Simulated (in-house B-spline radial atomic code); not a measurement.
# Rf⁴⁹⁺: ionisation energy by several methods


Program: in-house B-spline radial atomic code version 1. Level of theory: Dirac-Coulomb, several functionals; spherical all-electron atom at the radial basis limit. These are calculated values, not measurements, unless marked.

## Step 1: What is computed

- element: rutherfordium (Z = 104)
- charge: +49
- electrons: 55
- configuration: [Kr] 4d10 4f9
- nucleus: Fermi, rms radius 5.953 fm

Outer shells as boxes (Hund's rule):

[Kr] 4d10 4f9
```
[Kr] core
4d [↑↓][↑↓][↑↓][↑↓][↑↓]
4f [↑↓][↑↓][↑ ][↑ ][↑ ][↑ ][↑ ]
```

The boxes only draw the filling; these runs are spin-restricted and spherical.

The configuration is taken from the isoelectronic series, and need not be the lowest at this charge.

## Step 2: BLYP

Settings, as recorded:

```ini
Z = 104
electrons = 55.0
configuration = [Kr] 4d10 4f9
hamiltonian = dirac
method = b88,lyp
spin_polarised = False
nucleus = fermi
rms_radius = 5.953235317554127
mass_number = 267
atomic_mass = 267.121787
speed_of_light = 137.035999084
```

Main fields of the result record, rounded:

```text
status: converged
scf [iteration, energy, orbital gradient]:
  - [1, -37022.6982636, 7.29]
  - [2, -37176.9919758, 2.28]
  - [3, -37191.9865768, 0.786]
  - [4, -37193.8458056, 0.267]
  - [5, -37194.0641746, 0.0862]
  - [6, -37194.0909503, 0.00226]
  - [7, -37194.0909621, 7.61e-06]
  - [8, -37194.0909621, 1.16e-07]
energy [hartree]: {"total": -37194.0909621, "kinetic": 49752.4089633, "nuclear": -95230.7437306, "coulomb": 8801.59429545, "xc": -517.350490292}
breit [hartree]: {"gaunt": 65.2075, "retardation": -6.682879, "frequency_dependence": -1.79083}
qed [hartree]: {"self_energy": 59.20776, "uehling": -18.24041, "wichmann_kroll": 1.0954}
recoil [hartree]: 0.0409667
total_with_corrections [hartree]: -37095.2534578
orbitals [hartree, bohr; first row names the columns]:
  - ["name", "occ", "eps", "<r>", "<r^2>", "<1/r>", "r_max", "density_at_nucleus", "small_component", "breit_shift", "self_energy", "hyperfine_A/g_I (MHz)"]
  - ["1s1/2", 2.0, -5854.5793, 0.011247, 0.00018139, 155.8, 0.0063576, 5620900.0, 0.17069, 29.11, 21.712, 871060000.0]
  - ["2s1/2", 2.0, -1212.1276, 0.046236, 0.0026106, 40.7, 0.039768, 1095900.0, 0.041366, 4.2147, 3.9656, 155500000.0]
  - ["2p1/2", 2.0, -1178.9438, 0.036601, 0.0017339, 40.89, 0.027112, 179120.0, 0.041749, 6.7522, 0.84565, 56544000.0]
  - ["2p3/2", 4.0, -914.35465, 0.048604, 0.0028839, 26.324, 0.037752, "-", 0.033193, 3.8449, 0.50907, 2436700.0]
  - ["3s1/2", 2.0, -374.32076, 0.12097, 0.016924, 14.592, 0.11313, 269770.0, 0.014536, 1.0447, 0.9501, 37742000.0]
  - ["3p1/2", 2.0, -358.68787, 0.11256, 0.01494, 14.547, 0.10365, 49761.0, 0.014548, 1.5671, 0.2413, 14324000.0]
  - ["3p3/2", 4.0, -295.25851, 0.13363, 0.020791, 10.674, 0.12429, "-", 0.012046, 0.91725, 0.15213, 620110.0]
  - ["3d3/2", 4.0, -270.9142, 0.11433, 0.015327, 10.567, 0.094535, "-", 0.011918, 0.82198, 0.0034296, 330350.0]
  - ["3d5/2", 6.0, -259.08652, 0.12027, 0.016835, 9.9025, 0.099774, "-", 0.011351, 0.63372, 0.026978, 118790.0]
  - ["4s1/2", 2.0, -153.34593, 0.25415, 0.073047, 6.4532, 0.2471, 81742.0, 0.0058638, 0.32479, 0.28569, 11393000.0]
  - ["4p1/2", 2.0, -145.98081, 0.2496, 0.071051, 6.3685, 0.24141, 15260.0, 0.0057847, 0.46653, 0.071134, 4300200.0]
  - ["4p3/2", 4.0, -127.04845, 0.28498, 0.092156, 5.0491, 0.27747, "-", 0.0048823, 0.26662, 0.045824, 189760.0]
  - ["4d3/2", 4.0, -115.60061, 0.27452, 0.08654, 4.9049, 0.26219, "-", 0.0046835, 0.22479, 0.0021665, 96824.0]
  - ["4d5/2", 6.0, -112.16979, 0.28389, 0.092314, 4.6728, 0.27159, "-", 0.0044863, 0.1713, 0.0087153, 34906.0]
  - ["4f5/2", 3.8571, -97.664955, 0.25893, 0.076456, 4.4799, 0.22037, "-", 0.0041602, 0.12274, -0.0017382, 19396.0]
  - ["4f7/2", 5.1429, -96.619794, 0.26315, 0.078803, 4.3937, 0.22421, "-", 0.0040793, 0.094191, 0.0014775, 10221.0]
sum_r [bohr^k]: {"-1": 916.1063, "1": 9.864, "2": 2.586832}
density_at_nucleus [bohr^-3]: 14625070.0
radius_at_0.001 [bohr]: 0.8582
radius_enclosing [bohr]: {"0.5": 0.1557, "0.9": 0.3443, "0.99": 0.4892}
slater [hartree]:
  F0(4d3/2,4d3/2): 3.2691
  F2(4d3/2,4d3/2): 1.6507
  F0(4d3/2,4d5/2): 3.2124
  F2(4d3/2,4d5/2): 1.6244
  G2(4d3/2,4d5/2): 1.6057
  G4(4d3/2,4d5/2): 1.0918
  F0(4d3/2,4f5/2): 3.3425
  F2(4d3/2,4f5/2): 1.659
  G1(4d3/2,4f5/2): 1.7121
  G3(4d3/2,4f5/2): 1.1779
  F0(4d3/2,4f7/2): 3.3182
  F2(4d3/2,4f7/2): 1.6587
  G3(4d3/2,4f7/2): 1.1762
  G5(4d3/2,4f7/2): 0.86264
  F0(4d5/2,4d5/2): 3.1598
  F2(4d5/2,4d5/2): 1.605
  F4(4d5/2,4d5/2): 1.0905
  F0(4d5/2,4f5/2): 3.2801
  F2(4d5/2,4f5/2): 1.6151
  F4(4d5/2,4f5/2): 1.0422
  G1(4d5/2,4f5/2): 1.6012
  G3(4d5/2,4f5/2): 1.1132
  G5(4d5/2,4f5/2): 0.82028
  F0(4d5/2,4f7/2): 3.2574
  F2(4d5/2,4f7/2): 1.6166
  F4(4d5/2,4f7/2): 1.0474
  G1(4d5/2,4f7/2): 1.6274
  G3(4d5/2,4f7/2): 1.1308
  G5(4d5/2,4f7/2): 0.83314
  F0(4f5/2,4f5/2): 3.4919
  F2(4f5/2,4f5/2): 1.8593
  F4(4f5/2,4f5/2): 1.2161
  F0(4f5/2,4f7/2): 3.4636
  F2(4f5/2,4f7/2): 1.8482
  F4(4f5/2,4f7/2): 1.2098
  G2(4f5/2,4f7/2): 1.8206
  G4(4f5/2,4f7/2): 1.1925
  G6(4f5/2,4f7/2): 0.87397
  F0(4f7/2,4f7/2): 3.4363
  F2(4f7/2,4f7/2): 1.8384
  F4(4f7/2,4f7/2): 1.2045
  F6(4f7/2,4f7/2): 0.88289
ionisation_energy [hartree]: 98.6409789
ionisation_energy_with_corrections [hartree]: 98.6095958
```

It took 0.78 s on 1 thread, shared host.

The run also solves the next ion with the same method; the record keeps the difference, ionisation_energy. radius_at_0.001 is where the density falls to 0.001 electrons per bohr³.

Radial density 4πr²n(r) and radial functions P(r) = rR(r):

| r (bohr) | 4πr²n | 4d5/2 | 4f7/2 |
| --- | --- | --- | --- |
| 0.000989 | 45.52 | 0.0001 | 0.0000 |
| 0.00142 | 67.22 | 0.0002 | 0.0000 |
| 0.00205 | 95.61 | 0.0005 | 0.0000 |
| 0.00295 | 127.8 | 0.0014 | 0.0000 |
| 0.00424 | 157.4 | 0.0037 | 0.0000 |
| 0.00611 | 174.2 | 0.0101 | 0.0001 |
| 0.00879 | 170.0 | 0.0265 | 0.0005 |
| 0.0126 | 153.4 | 0.0662 | 0.0018 |
| 0.0182 | 154.5 | 0.1594 | 0.0066 |
| 0.0262 | 188.4 | 0.3507 | 0.0228 |
| 0.0377 | 204.9 | 0.6837 | 0.0733 |
| 0.0542 | 173.7 | 1.1113 | 0.2112 |
| 0.0780 | 183.5 | 1.3430 | 0.5303 |
| 0.112 | 194.0 | 0.8386 | 1.0987 |
| 0.162 | 124.6 | -0.6271 | 1.7913 |
| 0.233 | 130.8 | -1.9803 | 2.0845 |
| 0.335 | 82.40 | -1.8669 | 1.5730 |
| 0.482 | 11.96 | -0.7606 | 0.6545 |
| 0.693 | 0.2629 | -0.1125 | 0.1162 |
| 0.997 | 0.0004746 | -0.0042 | 0.0060 |

On the record's full grid the radial density has clear maxima near r = 0.0073, 0.038, 0.094, 0.23 bohr.

## Step 3: RPBE

Settings: those of step 2 with these lines changed.

```diff
@@ -4,3 +4,3 @@
 hamiltonian = dirac
-method = b88,lyp
+method = rpbe,pbe
 spin_polarised = False
```

Main fields:

```text
status: converged
scf [iteration, energy, orbital gradient]:
  - [1, -37022.1379599, 7.28]
  - [2, -37176.5766953, 2.27]
  - [3, -37191.3972903, 0.787]
  - [4, -37193.2416813, 0.269]
  - [5, -37193.4599317, 0.0857]
  - [6, -37193.4863211, 0.00224]
  - [7, -37193.4863324, 6.45e-06]
  - [8, -37193.4863324, 1.38e-07]
energy [hartree]: {"total": -37193.4863324, "kinetic": 49752.1599137, "nuclear": -95230.460711, "coulomb": 8801.56334971, "xc": -516.748884849}
breit [hartree]: {"gaunt": 65.20108, "retardation": -6.681553, "frequency_dependence": -1.790513}
qed [hartree]: {"self_energy": 59.21701, "uehling": -18.24438, "wichmann_kroll": 1.095531}
recoil [hartree]: 0.04097202
total_with_corrections [hartree]: -37094.648186
orbitals [hartree, bohr; first row names the columns]:
  - ["name", "occ", "eps", "<r>"]
  - ["1s1/2", 2.0, -5854.3251, 0.011246]
  - ["2s1/2", 2.0, -1212.0777, 0.046236]
  - ["2p1/2", 2.0, -1178.7706, 0.036605]
  - ["2p3/2", 4.0, -914.25493, 0.048607]
  - ["3s1/2", 2.0, -374.32733, 0.12097]
  - ["3p1/2", 2.0, -358.66124, 0.11257]
  - ["3p3/2", 4.0, -295.24529, 0.13363]
  - ["3d3/2", 4.0, -270.90317, 0.11433]
  - ["3d5/2", 6.0, -259.07844, 0.12028]
  - ["4s1/2", 2.0, -153.38031, 0.25415]
  - ["4p1/2", 2.0, -145.99961, 0.24963]
  - ["4p3/2", 4.0, -127.07895, 0.28493]
  - ["4d3/2", 4.0, -115.62342, 0.27449]
  - ["4d5/2", 6.0, -112.19395, 0.28384]
  - ["4f5/2", 3.8571, -97.681192, 0.25892]
  - ["4f7/2", 5.1429, -96.636453, 0.26313]
sum_r [bohr^k]: {"-1": 916.1039, "1": 9.863361, "2": 2.586203}
ionisation_energy [hartree]: 98.6572031
ionisation_energy_with_corrections [hartree]: 98.6258417
```

It took 0.96 s on 1 thread, shared host.

## Step 4: All methods side by side

| method | rung | total energy (hartree) | ΔSCF (eV) | with Breit, QED, recoil (eV) | −ε highest (eV) |
| --- | --- | --- | --- | --- | --- |
| BLYP | GGA | -37194.0910 | 2684.16 | 2683.30 | 2629.16 (4f7/2) |
| RPBE | GGA | -37193.4863 | 2684.60 | 2683.75 | 2629.61 (4f7/2) |

What this shows: For the ionisation energy the methods span 0.44 eV, from BLYP (2683.30 eV) to RPBE (2683.75 eV), which is 0.016 % of the mean. No tabulated value is at hand. Relativistic terms that a run leaves out are large in so heavy an atom.

Members of this set that are not shown: 2 used exact exchange with fractional occupations of an open shell, which is unsound here.

Cost against accuracy (CPU time on one thread of a shared host; * marks runs that also wrote radial tables):

| method | CPU time |
| --- | --- |
| BLYP* | 0.78 s |
| RPBE | 0.95 s |
